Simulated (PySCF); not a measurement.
# C2H3AgClN (SMILES CC#[N+][Ag-][Cl]) at 6 levels

Aim: a comparison of 6 runs (HF/STO-3G, HF/def2-SVP, PBE0/def2-SVP, r2SCAN/def2-SVPD, PBE0/def2-TZVP, MP2/def2-SVP) of C2H3AgClN. 

Program for the calculation: PySCF 2.14.0.

### Step 1. The system as given

C2H3AgClN: 8 atoms, total charge 0, spin state singlet. As SMILES, `CC#[N+][Ag-][Cl]`. The shape comes from GFN2-xTB, which is rough for such elements, and wasn't checked as a minimum.

Bond lengths: C1–C2 1.426 Å, C2–N3 1.149 Å, N3–Ag4 2.036 Å, Ag4–Cl5 2.197 Å, C1–H6 1.090 Å, C1–H7 1.090 Å, C1–H8 1.090 Å. Angles: C1–C2–N3 179.9°, C2–N3–Ag4 176.5°, N3–Ag4–Cl5 179.4°, C2–C1–H6 109.6°, C2–C1–H7 109.6°, C2–C1–H8 109.6°, H6–C1–H7 109.4°, H6–C1–H8 109.3°, H7–C1–H8 109.3°.

### Step 2. Energy and gradient at HF/STO-3G (run 1)

run.py

```python
import pyscf.grad
from pyscf import gto

mol = gto.M(
    atom=[
    ('C', (0.158410, -1.495290, 0.969460)),
    ('C', (0.040100, -0.325320, 0.163610)),
    ('N', (-0.057890, 0.617060, -0.486280)),
    ('Ag', (-0.248470, 2.352760, -1.532740)),
    ('Cl', (-0.457920, 4.236390, -2.643130)),
    ('H', (0.156990, -1.214410, 2.022900)),
    ('H', (1.090360, -2.009780, 0.733940)),
    ('H', (-0.681580, -2.161390, 0.772240)),
],
    max_memory=1860,
    verbose=4,
    basis='sto-3g',
    charge=0,
)

hf = mol.RHF()
hf.conv_tol = 1e-10
hf.kernel()
if not hf.converged:
    hf = hf.newton().run(hf.mo_coeff, hf.mo_occ)

e_final = hf.e_tot
print('E(%s) = %.9f' % ('HF', e_final))
grad = hf.Gradients().kernel()
hf.analyze()
```

Launch:

```bash
OMP_NUM_THREADS=1 python run.py
```

Standard output:

```text
PySCF version 2.14.0

[... 84 lines left out ...]
Two-electron Coulomb Energy =         2861.965257494817706
[... 12 lines left out ...]
MO #10  energy= -21.6420225906064  occ= 2
[... 10 lines left out ...]
MO #21  energy= -7.64506552341913  occ= 2
[... 10 lines left out ...]
MO #32  energy= -0.658712176869623 occ= 2
[... 10 lines left out ...]
MO #43  energy= -0.181385802396116 occ= 2
[... 10 lines left out ...]
MO #54  energy= 1.27656767431433   occ= 0
[... 65 lines left out ...]
Dipole moment(X, Y, Z, Debye):  1.07240, -9.91932,  6.20070
```

It took 5.4 s on 1 thread of Intel Xeon at 2.70GHz, shared host; peak memory 0.13 GiB.

### Step 3. Energy and gradient at HF/def2-SVP (core potential) (run 2)

geometry.xyz

```xyz
8
C2H3AgClN
C      0.158410    -1.495290     0.969460
C      0.040100    -0.325320     0.163610
N     -0.057890     0.617060    -0.486280
Ag    -0.248470     2.352760    -1.532740
Cl    -0.457920     4.236390    -2.643130
H      0.156990    -1.214410     2.022900
H      1.090360    -2.009780     0.733940
H     -0.681580    -2.161390     0.772240
```

run.py

```python
from pyscf import gto

mol = gto.M(
    atom='geometry.xyz',
    basis='def2-svp',
    ecp={'Ag': 'def2-svp'},
    max_memory=1860,
    verbose=4,
)

mf = mol.RHF()
mf.conv_tol = 1e-10
mf.kernel()
if not mf.converged:
    mf = mf.newton().run(mf.mo_coeff, mf.mo_occ)

etot = mf.e_tot
print('E = %.10f Eh' % etot)
grad = mf.nuc_grad_method().kernel()
mf.analyze()
```

Launch:

```bash
OMP_NUM_THREADS=1 python run.py
```

Standard output:

```text
PySCF version 2.14.0

[... 93 lines left out ...]
MO #6   energy= -7.905382517212    occ= 2
[... 19 lines left out ...]
MO #26  energy= -0.483972664016826 occ= 2
[... 19 lines left out ...]
MO #46  energy= 0.622627238982133  occ= 0
[... 19 lines left out ...]
MO #66  energy= 1.22213203150496   occ= 0
[... 19 lines left out ...]
MO #86  energy= 2.45225443032312   occ= 0
[... 19 lines left out ...]
MO #106 energy= 54.5257967633329   occ= 0
[... 117 lines left out ...]
Dipole moment(X, Y, Z, Debye):  1.14823, -10.65702,  6.70615
```

Wall time 11 s (1 thread of Intel Xeon at 2.70GHz, shared host); peak memory 0.24 GiB.

Runs 3 to 5 aren't shown in full; the table further down has their settings and results.

### Step 4. Energy and forces at MP2/def2-SVP (core potential) (run 6)

run.py

```python
import pyscf.grad
from pyscf import gto, mp

mol = gto.M(
    atom='''
C      0.299352    -2.825689     1.832014
C      0.075778    -0.614766     0.309178
N     -0.109396     1.166074    -0.918936
Ag    -0.469540     4.446072    -2.896459
Cl    -0.865343     8.005617    -4.994792
H      0.296668    -2.294902     3.822727
H      2.060482    -3.797934     1.386946
H     -1.288000    -4.084435     1.459322
''',
    unit='bohr',
    verbose=3,
    max_memory=1860,
    spin=0,
    ecp={'Ag': 'def2-svp'},
    charge=0,
    basis='def2-svp',
)

mf = mol.RHF()
mf.conv_tol = 1e-10
mf.kernel()
if not mf.converged:
    mf = mf.newton().run(mf.mo_coeff, mf.mo_occ)

pt = mp.MP2(mf, frozen=8).run()
etot = pt.e_tot
print('E(%s) = %.9f' % ('MP2', etot))
grad = pt.Gradients().kernel()
dip = mf.dip_moment()
pop, q = mf.mulliken_pop()
```

Launch:

```bash
OMP_NUM_THREADS=1 python run.py
```

Standard output:

```text
converged SCF energy = -737.322435254008
[... 11 lines left out ...]
Dipole moment(X, Y, Z, Debye):  1.14823, -10.65702,  6.70615
[... 115 lines left out ...]
charge of    7H =      0.11184
```

It took 26 s on 1 thread of Intel Xeon at 2.70GHz, shared host; peak memory 1.3 GiB.

### Step 5. Overview of the runs

| run | level | core potential | integration grid | frozen core orbitals | energy (Eh) | dipole moment (D) of the reference | HOMO energy (eV) | LUMO energy (eV) | wall time |
| --- | --- | --- | --- | --- | --- | --- | --- | --- | --- |
| 1 | HF/STO-3G | – | – | – | -5731.520929 | 11.75 | -4.94 | 5.92 | 5.4 s |
| 2 | HF/def2-SVP (core potential) | def2-svp | – | – | -737.322435 | 12.64 | -9.37 | 2.30 | 11 s |
| 3 | PBE0/def2-SVP (core potential) | def2-svp | 5 | – | -739.418183 | 11.25 | -6.53 | -0.77 | 45 s |
| 4 | r2SCAN/def2-SVPD (core potential) | def2-svp | 5 | – | -739.691980 | 11.56 | -5.84 | -1.71 | 1.9 min |
| 5 | PBE0/def2-TZVP (core potential) | def2-svp | 5 | – | -739.761044 | 11.68 | -6.71 | -0.88 | 2.4 min |
| 6 | MP2/def2-SVP (core potential) | def2-svp | – | 8 | -738.233643 | 12.64 | -9.37 | 2.30 | 26 s |

### Step 6. What came out

| quantity | value |
| --- | --- |
| run 6: total energy | -738.23364 Eh |
| run 6: dipole moment (Hartree–Fock density) | 12.64 D |
| run 6: HOMO energy (Hartree–Fock orbitals) | -9.37 eV |
| run 6: LUMO energy (Hartree–Fock orbitals) | 2.30 eV |
| run 6: HOMO–LUMO gap (Hartree–Fock orbitals) | 11.67 eV |
| run 6: correlation energy (8 core orbitals frozen) | -911.2 mEh |
| run 6: largest force on an atom | 2.048 eV/Å |

What this shows: Among the runs that give it from their own density at one geometry, the dipole moment runs from 11.25 D (PBE0/def2-SVP) to 12.64 D (HF/def2-SVP). Among the runs that give it from their own density at one geometry, the HOMO–LUMO gap runs from 4.13 eV (r2SCAN/def2-SVPD) to 11.67 eV (HF/def2-SVP). Basis or surroundings differ between these two runs. Totals of different functionals can't be ranked against each other. All runs together took 5.7 min, the longest 2.4 min.
